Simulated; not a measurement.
# RbHg11: the cost of one run

Program: an electronic-structure code. Level of theory: DFT PBE, scalar-relativistic, plane waves, PAW. These are calculated values, not measurements.

### Step 1. The starting structure

The structure is cubic, space group Pm-3m (No. 221). The conventional cell has a = 10.219 Å, b = 10.219 Å, c = 10.219 Å, α = 90.00°, β = 90.00°, γ = 90.00°. Rb (site symmetry 4/mmm) has 20 Hg at 3.87 to 4.18 Å as nearest neighbours. Hg (site symmetry m-3m) has 12 Hg at 3.36 Å as nearest neighbours. Hg (site symmetry 3m) has 6 Hg at 3.12 to 3.19 Å as nearest neighbours. Hg (site symmetry mm2) has 9 Hg at 3.26 to 3.36 Å as nearest neighbours. Hg (site symmetry mm2) has 8 Hg at 3.16 to 3.26 Å as nearest neighbours.

Structure file:

```
CELL_PARAMETERS angstrom
10.21882 0.00000 0.00000
0.00000 10.21882 0.00000
0.00000 0.00000 10.21882
ATOMIC_POSITIONS crystal
Rb 0.00000 0.00000 0.50000
Rb 0.50000 0.00000 0.00000
Rb 0.00000 0.50000 0.00000
Hg 0.50000 0.50000 0.50000
Hg 0.15283 0.15283 0.15283
Hg 0.15283 0.84717 0.15283
Hg 0.15283 0.15283 0.84717
Hg 0.84717 0.15283 0.15283
Hg 0.84717 0.84717 0.15283
Hg 0.15283 0.84717 0.84717
Hg 0.84717 0.15283 0.84717
Hg 0.84717 0.84717 0.84717
Hg 0.26750 0.50000 0.26750
Hg 0.26750 0.73250 0.50000
Hg 0.26750 0.26750 0.50000
Hg 0.26750 0.50000 0.73250
Hg 0.73250 0.50000 0.26750
Hg 0.50000 0.26750 0.26750
Hg 0.50000 0.73250 0.26750
Hg 0.50000 0.26750 0.73250
Hg 0.73250 0.73250 0.50000
Hg 0.73250 0.26750 0.50000
Hg 0.50000 0.73250 0.73250
Hg 0.73250 0.50000 0.73250
Hg 0.34525 0.34525 0.00000
Hg 0.34525 0.00000 0.34525
Hg 0.34525 0.00000 0.65475
Hg 0.00000 0.34525 0.65475
Hg 0.00000 0.34525 0.34525
Hg 0.65475 0.34525 0.00000
Hg 0.34525 0.65475 0.00000
Hg 0.65475 0.00000 0.34525
Hg 0.00000 0.65475 0.65475
Hg 0.65475 0.00000 0.65475
Hg 0.00000 0.65475 0.34525
Hg 0.65475 0.65475 0.00000
```

(A quick probe on a coarse mesh, which set the mesh and smearing, is not shown.)

### Step 3. The relaxation

Contents of input.yaml:

```yaml
crystal:
  lattice:
    - [10.21881604, 0.0, 0.0]
    - [0.0, 10.21881604, 0.0]
    - [0.0, 0.0, 10.21881604]
  atoms:
    - { symbol: Rb, position: [0.0, 0.0, 0.5] }
    - { symbol: Rb, position: [0.5, 0.0, 0.0] }
    - { symbol: Rb, position: [0.0, 0.5, 0.0] }
    - { symbol: Hg, position: [0.5, 0.5, 0.5] }
    - { symbol: Hg, position: [0.15283285, 0.15283285, 0.15283285] }
    - { symbol: Hg, position: [0.15283285, 0.84716715, 0.15283285] }
    - { symbol: Hg, position: [0.15283285, 0.15283285, 0.84716715] }
    - { symbol: Hg, position: [0.84716715, 0.15283285, 0.15283285] }
    - { symbol: Hg, position: [0.84716715, 0.84716715, 0.15283285] }
    - { symbol: Hg, position: [0.15283285, 0.84716715, 0.84716715] }
    - { symbol: Hg, position: [0.84716715, 0.15283285, 0.84716715] }
    - { symbol: Hg, position: [0.84716715, 0.84716715, 0.84716715] }
    - { symbol: Hg, position: [0.26750018, 0.5, 0.26750018] }
    - { symbol: Hg, position: [0.26750018, 0.73249982, 0.5] }
    - { symbol: Hg, position: [0.26750018, 0.26750018, 0.5] }
    - { symbol: Hg, position: [0.26750018, 0.5, 0.73249982] }
    - { symbol: Hg, position: [0.73249982, 0.5, 0.26750018] }
    - { symbol: Hg, position: [0.5, 0.26750018, 0.26750018] }
    - { symbol: Hg, position: [0.5, 0.73249982, 0.26750018] }
    - { symbol: Hg, position: [0.5, 0.26750018, 0.73249982] }
    - { symbol: Hg, position: [0.73249982, 0.73249982, 0.5] }
    - { symbol: Hg, position: [0.73249982, 0.26750018, 0.5] }
    - { symbol: Hg, position: [0.5, 0.73249982, 0.73249982] }
    - { symbol: Hg, position: [0.73249982, 0.5, 0.73249982] }
    - { symbol: Hg, position: [0.34524831, 0.34524831, 0.0] }
    - { symbol: Hg, position: [0.34524831, 0.0, 0.34524831] }
    - { symbol: Hg, position: [0.34524831, 0.0, 0.65475169] }
    - { symbol: Hg, position: [0.0, 0.34524831, 0.65475169] }
    - { symbol: Hg, position: [0.0, 0.34524831, 0.34524831] }
    - { symbol: Hg, position: [0.65475169, 0.34524831, 0.0] }
    - { symbol: Hg, position: [0.34524831, 0.65475169, 0.0] }
    - { symbol: Hg, position: [0.65475169, 0.0, 0.34524831] }
    - { symbol: Hg, position: [0.0, 0.65475169, 0.65475169] }
    - { symbol: Hg, position: [0.65475169, 0.0, 0.65475169] }
    - { symbol: Hg, position: [0.0, 0.65475169, 0.34524831] }
    - { symbol: Hg, position: [0.65475169, 0.65475169, 0.0] }
basis:
  ecutwfc: 420
kpoints:
  mp_grid: { grid: [4, 4, 4] }
hamiltonian:
  xc: pbe
scf:
  occupations: { method: gaussian, width: 0.1 }
output:
  forces: true
  stress: true
  eigenvalues: true
relax:
  adjacent_minimum: "off"
  f_tol: 0.01
  max_steps: 80
  cell: { stress_tol: 0.05 }
```

Launch:

```
dft run input.yaml --threads 4 --pin off --max-ram 10240MiB --backend cpu --events-out ev --progress --plain --runs-dir out
```

**Question.** How long does this run take on 4 threads of Intel Xeon Platinum 8259CL at 2.50GHz (Skylake/Cascade Lake), shared host, and how much memory does it need?

About 10 min, with a peak of 8.1 GiB.
